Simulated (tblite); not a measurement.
**A workflow on C2H9AlN2Si (SMILES C/N=C(\N)[SiH2][AlH2])**

Aim: the energy (GFN1-xTB), then a single-point energy (GFN1-xTB), then a single-point energy (GFN1-xTB), then a single-point energy (GFN1-xTB), then the energy (GFN1-xTB), then the energy (GFN1-xTB), then a single-point energy (GFN1-xTB) of C2H9AlN2Si. The setting varied is the dielectric constant. 

The results are computed with tblite 0.8.0.

2 further runs of the same task are left out: 2 set aside as unsound or not needed.

### 1 The molecule

The species is C2H9AlN2Si (15 atoms), meant as a singlet with charge 0. As SMILES, `C/N=C(\N)[SiH2][AlH2]`. The shape comes from a force field and isn't a relaxed structure. This is one conformer, not always the lowest.

Bond lengths: C1–N2 1.506 Å, N2–C3 1.281 Å, C3–N4 1.509 Å, C3–Si5 1.824 Å, Si5–Al6 2.373 Å, C1–H7 1.115 Å, C1–H8 1.101 Å, C1–H9 1.112 Å, N4–H10 1.031 Å, N4–H11 1.027 Å, Si5–H12 1.502 Å, Si5–H13 1.502 Å, Al6–H14 1.610 Å, Al6–H15 1.586 Å. Some angles: C1–N2–C3 124.4°, N2–C3–N4 121.9°, N2–C3–Si5 120.1°, N4–C3–Si5 118.0°, C3–Si5–Al6 108.8°, N2–C1–H7 104.7°, N2–C1–H8 108.6°, N2–C1–H9 106.3°, C3–N4–H10 119.9°, C3–N4–H11 118.7°.

### 2 The energy at GFN1-xTB (ddCOSMO ε = 1.5) (run 1)

File run.py:

```python
import json
import numpy as np
from tblite.interface import Calculator
from tblite.interface import symbols_to_numbers

geometry = """
C      0.185300    -2.121300    -1.523700
N     -0.149300    -0.682600    -1.228600
C      0.382500     0.005300    -0.288000
N      1.451200    -0.567100     0.611200
Si    -0.105500     1.744900    -0.039100
Al    -1.720200     1.843800     1.697100
H     -0.457400    -2.387800    -2.395600
H      1.246000    -2.182600    -1.811000
H     -0.112100    -2.701300    -0.623000
H      1.697900    -1.565500     0.544800
H      1.776600    -0.006900     1.408500
H      1.077100     2.570200     0.379800
H     -0.735200     2.308700    -1.280800
H     -1.376100     1.310000     3.176200
H     -3.182800     2.381600     1.401700
"""
lines = [l.split() for l in geometry.strip().splitlines()]
symbols = [l[0] for l in lines]
numbers = np.array(symbols_to_numbers(symbols))
positions = np.array([l[1:4] for l in lines], float) / 0.52917721

tb = Calculator("GFN1-xTB", numbers, positions, charge=0, uhf=0)
tb.add("ddX-solvation", 1.5, "cosmo")
wfn = tb.singlepoint()

print(f"Total energy: {wfn.get('energy') * 2625.4996:.8f} kJ/mol")
eps = np.atleast_2d(wfn.get("orbital-energies")) * 27.211386
occ = np.atleast_2d(wfn.get("orbital-occupations"))
filled = occ.sum(axis=0) if eps.shape[0] == 1 else occ[0]
homo = np.nonzero(filled > 0.5)[0].max()
print(f"HOMO {eps[0, homo]:.4f} eV")
if homo + 1 < eps.shape[1]:
    print(f"LUMO {eps[0, homo + 1]:.4f} eV, gap {eps[0, homo + 1] - eps[0, homo]:.4f} eV")
mu = wfn.get("dipole") * 2.541746
print(f"|mu|: {np.linalg.norm(mu):.4f} D, components " + " ".join(f"{c:.4f}" for c in mu))
q = wfn.get("charges")
print("Charges:", " ".join(f"{s}{i + 1}={c:+.4f}" for i, (s, c) in enumerate(zip(symbols, q))))
out = {k: np.asarray(wfn.get(k)).tolist() for k in ("energy", "gradient", "charges", "dipole", "orbital-energies", "orbital-occupations")}
out.update(symbols=symbols, positions=(positions * 0.529177210903).tolist())
json.dump(out, open("results.json", "w"))
```

Command:

```bash
$ python run.py
```

What it wrote:

```text
------------------------------------------------------------
  cycle        total energy    energy error   density error
------------------------------------------------------------
      1     -18.42003636462  -1.8585656E+01   5.1305886E-01
      2     -18.53929972869  -1.1926336E-01   2.8701468E-01
      3     -18.54184876088  -2.5490322E-03   1.2941298E-01
      4     -18.55145864146  -9.6098806E-03   2.7877872E-02
      5     -18.55243573331  -9.7709186E-04   4.3817643E-03
      6     -18.55246249602  -2.6762703E-05   1.1910345E-03
      7     -18.55246431023  -1.8142140E-06   3.2227798E-04
      8     -18.55246439507  -8.4836255E-08   9.3295657E-05
      9     -18.55246439997  -4.9032245E-09   2.4100280E-05
     10     -18.55246440016  -1.8915003E-10   4.0540365E-06
------------------------------------------------------------

 total:                                   0.219 sec
Total energy: -48709.48786163 kJ/mol
HOMO -10.5151 eV
LUMO -7.5447 eV, gap 2.9704 eV
|mu|: 3.6457 D, components 2.8886 -1.8797 1.1890
Charges: C1=+0.0603 N2=-0.3607 C3=+0.2180 N4=-0.4689 Si5=+0.1708 Al6=+0.2973 H7=+0.0267 H8=+0.0334 H9=+0.0327 H10=+0.2252 H11=+0.2231 H12=-0.0669 H13=-0.0537 H14=-0.1737 H15=-0.1636
```

Run time: 0.36 s. Hardware: 1 thread of Arm Neoverse V1, shared host.

### 3 The energy at GFN1-xTB (ddCOSMO ε = 2) (run 2)

File xtb_job.py:

```python
import json
import numpy as np
from tblite.interface import Calculator

symbols = ["C", "N", "C", "N", "Si", "Al", "H", "H", "H", "H", "H", "H", "H", "H", "H"]
numbers = np.array([6, 7, 6, 7, 14, 13, 1, 1, 1, 1, 1, 1, 1, 1, 1])
positions = np.array([
    [0.185300, -2.121300, -1.523700],
    [-0.149300, -0.682600, -1.228600],
    [0.382500, 0.005300, -0.288000],
    [1.451200, -0.567100, 0.611200],
    [-0.105500, 1.744900, -0.039100],
    [-1.720200, 1.843800, 1.697100],
    [-0.457400, -2.387800, -2.395600],
    [1.246000, -2.182600, -1.811000],
    [-0.112100, -2.701300, -0.623000],
    [1.697900, -1.565500, 0.544800],
    [1.776600, -0.006900, 1.408500],
    [1.077100, 2.570200, 0.379800],
    [-0.735200, 2.308700, -1.280800],
    [-1.376100, 1.310000, 3.176200],
    [-3.182800, 2.381600, 1.401700],
]) / 0.5291772

xtb = Calculator("GFN1-xTB", numbers, positions, charge=0, uhf=0)
xtb.add("ddX-solvation", 2, "cosmo")
result = xtb.singlepoint()

print(f"total energy: {result.get('energy') * 2625.4996:.8f} kJ/mol")
eps = np.atleast_2d(result.get("orbital-energies")) * 27.211386
occ = np.atleast_2d(result.get("orbital-occupations"))
filled = occ.sum(axis=0) if eps.shape[0] == 1 else occ[0]
homo = np.nonzero(filled > 0.5)[0].max()
print("  MO   occupation   energy/eV")
for i in range(max(0, homo - 4), min(eps.shape[1], homo + 5)):
    print(f"{i + 1:4d} {filled[i]:10.4f} {eps[0, i]:12.4f}")
mu = result.get("dipole") * 2.541746
print(f"dipole: {np.linalg.norm(mu):.4f} D, components " + " ".join(f"{c:.4f}" for c in mu))
q = result.get("charges")
print("Charges:", " ".join(f"{s}{i + 1}={c:+.4f}" for i, (s, c) in enumerate(zip(symbols, q))))
out = {k: np.asarray(result.get(k)).tolist() for k in ("energy", "gradient", "charges", "dipole", "orbital-energies", "orbital-occupations")}
out.update(symbols=symbols, positions=(positions * 0.529177210903).tolist())
json.dump(out, open("results.json", "w"))
```

Command:

```bash
$ python xtb_job.py
```

What it wrote:

```text
------------------------------------------------------------
  cycle        total energy    energy error   density error
------------------------------------------------------------
      1     -18.42402988432  -1.8589650E+01   5.1305886E-01
      2     -18.54168238790  -1.1765250E-01   2.8642533E-01
      3     -18.54445170464  -2.7693167E-03   1.2659195E-01
      4     -18.55261542575  -8.1637211E-03   2.6710019E-02
      5     -18.55345990006  -8.4447431E-04   4.0638124E-03
      6     -18.55348024858  -2.0348517E-05   1.1373209E-03
      7     -18.55348163883  -1.3902494E-06   3.1065705E-04
      8     -18.55348171649  -7.7659958E-08   8.2587911E-05
      9     -18.55348172035  -3.8634660E-09   2.2178282E-05
     10     -18.55348172046  -1.0437162E-10   3.3808276E-06
------------------------------------------------------------

 total:                                   0.221 sec
total energy: -48712.15883567 kJ/mol
  MO   occupation   energy/eV
  13     2.0000     -12.6464
  14     2.0000     -12.0102
  15     2.0000     -11.2373
  16     2.0000     -11.0591
  17     2.0000     -10.5179
  18     0.0000      -7.5398
  19     0.0000      -6.1863
  20     0.0000      -5.6460
  21     0.0000      -5.1975
dipole: 3.7240 D, components 2.9717 -1.8970 1.1996
Charges: C1=+0.0603 N2=-0.3662 C3=+0.2180 N4=-0.4686 Si5=+0.1749 Al6=+0.3005 H7=+0.0260 H8=+0.0343 H9=+0.0339 H10=+0.2274 H11=+0.2257 H12=-0.0662 H13=-0.0550 H14=-0.1773 H15=-0.1676
```

Run time: 0.36 s. Hardware: 1 thread of Arm Neoverse V1, shared host.

Runs 3 to 6 aren't shown in full; the table further down has their settings and results.

### 4 A single-point energy at GFN1-xTB (ddCOSMO ε = 80) (run 7)

File job.py:

```python
import json
import numpy as np
from tblite.interface import Calculator

symbols = ["C", "N", "C", "N", "Si", "Al", "H", "H", "H", "H", "H", "H", "H", "H", "H"]
numbers = np.array([6, 7, 6, 7, 14, 13, 1, 1, 1, 1, 1, 1, 1, 1, 1])
positions = np.array([
    [0.185300, -2.121300, -1.523700],
    [-0.149300, -0.682600, -1.228600],
    [0.382500, 0.005300, -0.288000],
    [1.451200, -0.567100, 0.611200],
    [-0.105500, 1.744900, -0.039100],
    [-1.720200, 1.843800, 1.697100],
    [-0.457400, -2.387800, -2.395600],
    [1.246000, -2.182600, -1.811000],
    [-0.112100, -2.701300, -0.623000],
    [1.697900, -1.565500, 0.544800],
    [1.776600, -0.006900, 1.408500],
    [1.077100, 2.570200, 0.379800],
    [-0.735200, 2.308700, -1.280800],
    [-1.376100, 1.310000, 3.176200],
    [-3.182800, 2.381600, 1.401700],
]) / 0.52917721

calc = Calculator("GFN1-xTB", numbers, positions, charge=0, uhf=0)
calc.add("ddX-solvation", 80, "cosmo")
sp = calc.singlepoint()

print(f"Energy: {sp.get('energy') * 627.5095:.8f} kcal/mol")
eps = np.atleast_2d(sp.get("orbital-energies")) * 27.211386
occ = np.atleast_2d(sp.get("orbital-occupations"))
filled = occ.sum(axis=0) if eps.shape[0] == 1 else occ[0]
homo = np.nonzero(filled > 0.5)[0].max()
print(f"HOMO {eps[0, homo]:.4f} eV")
if homo + 1 < eps.shape[1]:
    print(f"LUMO {eps[0, homo + 1]:.4f} eV, gap {eps[0, homo + 1] - eps[0, homo]:.4f} eV")
mu = sp.get("dipole") * 2.541746
print(f"Dipole moment: {np.linalg.norm(mu):.4f} D, components " + " ".join(f"{c:.4f}" for c in mu))
q = sp.get("charges")
print("Charges:", " ".join(f"{s}{i + 1}={c:+.4f}" for i, (s, c) in enumerate(zip(symbols, q))))
out = {k: np.asarray(sp.get(k)).tolist() for k in ("energy", "gradient", "charges", "dipole", "orbital-energies", "orbital-occupations")}
out.update(symbols=symbols, positions=(positions * 0.529177210903).tolist())
json.dump(out, open("results.json", "w"))
```

Command:

```bash
$ python job.py
```

What it wrote:

```text
------------------------------------------------------------
  cycle        total energy    energy error   density error
------------------------------------------------------------
      1     -18.43950796137  -1.8605128E+01   5.1305886E-01
      2     -18.54979010698  -1.1028215E-01   2.8469886E-01
      3     -18.55304002111  -3.2499141E-03   1.1694153E-01
      4     -18.55743372694  -4.3937058E-03   2.3061791E-02
      5     -18.55797192257  -5.3819563E-04   2.8905524E-03
      6     -18.55797914972  -7.2271494E-06   9.0838319E-04
      7     -18.55797934800  -1.9827776E-07   2.9551382E-04
      8     -18.55797938808  -4.0085570E-08   5.1661544E-05
      9     -18.55797939043  -2.3446525E-09   1.3592930E-05
------------------------------------------------------------

 total:                                   0.201 sec
Energy: -11645.30836830 kcal/mol
HOMO -10.5325 eV
LUMO -7.5092 eV, gap 3.0233 eV
Dipole moment: 4.1296 D, components 3.4030 -1.9823 1.2424
Charges: C1=+0.0603 N2=-0.3908 C3=+0.2184 N4=-0.4653 Si5=+0.1943 Al6=+0.3106 H7=+0.0214 H8=+0.0385 H9=+0.0395 H10=+0.2371 H11=+0.2378 H12=-0.0606 H13=-0.0607 H14=-0.1931 H15=-0.1874
```

Wall time 0.34 s (1 thread of Arm Neoverse V1, shared host).

### 5 The series

```
run                       level  dielectric constant  energy (Eh)  dipole moment (D)  HOMO energy (eV)  LUMO energy (eV)  wall time
  1  GFN1-xTB (ddCOSMO ε = 1.5)                  1.5   -18.552464               3.65            -10.52             -7.54     0.36 s
  2    GFN1-xTB (ddCOSMO ε = 2)                    2   -18.553482               3.72            -10.52             -7.54     0.36 s
  3    GFN1-xTB (ddCOSMO ε = 4)                    4   -18.555422               3.89            -10.52             -7.53     0.34 s
  4    GFN1-xTB (ddCOSMO ε = 8)                    8   -18.556655               4.00            -10.53             -7.52     0.34 s
  5   GFN1-xTB (ddCOSMO ε = 20)                   20   -18.557512               4.08            -10.53             -7.51     0.34 s
  6   GFN1-xTB (ddCOSMO ε = 40)                   40   -18.557820               4.11            -10.53             -7.51     0.34 s
  7   GFN1-xTB (ddCOSMO ε = 80)                   80   -18.557979               4.13            -10.53             -7.51     0.34 s
```

### 6 What came out

| quantity | value |
| --- | --- |
| run 7, GFN1-xTB: total energy | -18.55798 Eh |
| run 7, GFN1-xTB: dipole moment | 4.13 D |
| run 7, GFN1-xTB: HOMO energy | -10.53 eV |
| run 7, GFN1-xTB: LUMO energy | -7.51 eV |
| run 7, GFN1-xTB: HOMO–LUMO gap | 3.02 eV |
| run 7, GFN1-xTB: largest force on an atom | 4.217 eV/Å |

Over the runs the total energy spans 0.150 eV. All runs together took 2.4 s, the longest 0.36 s.
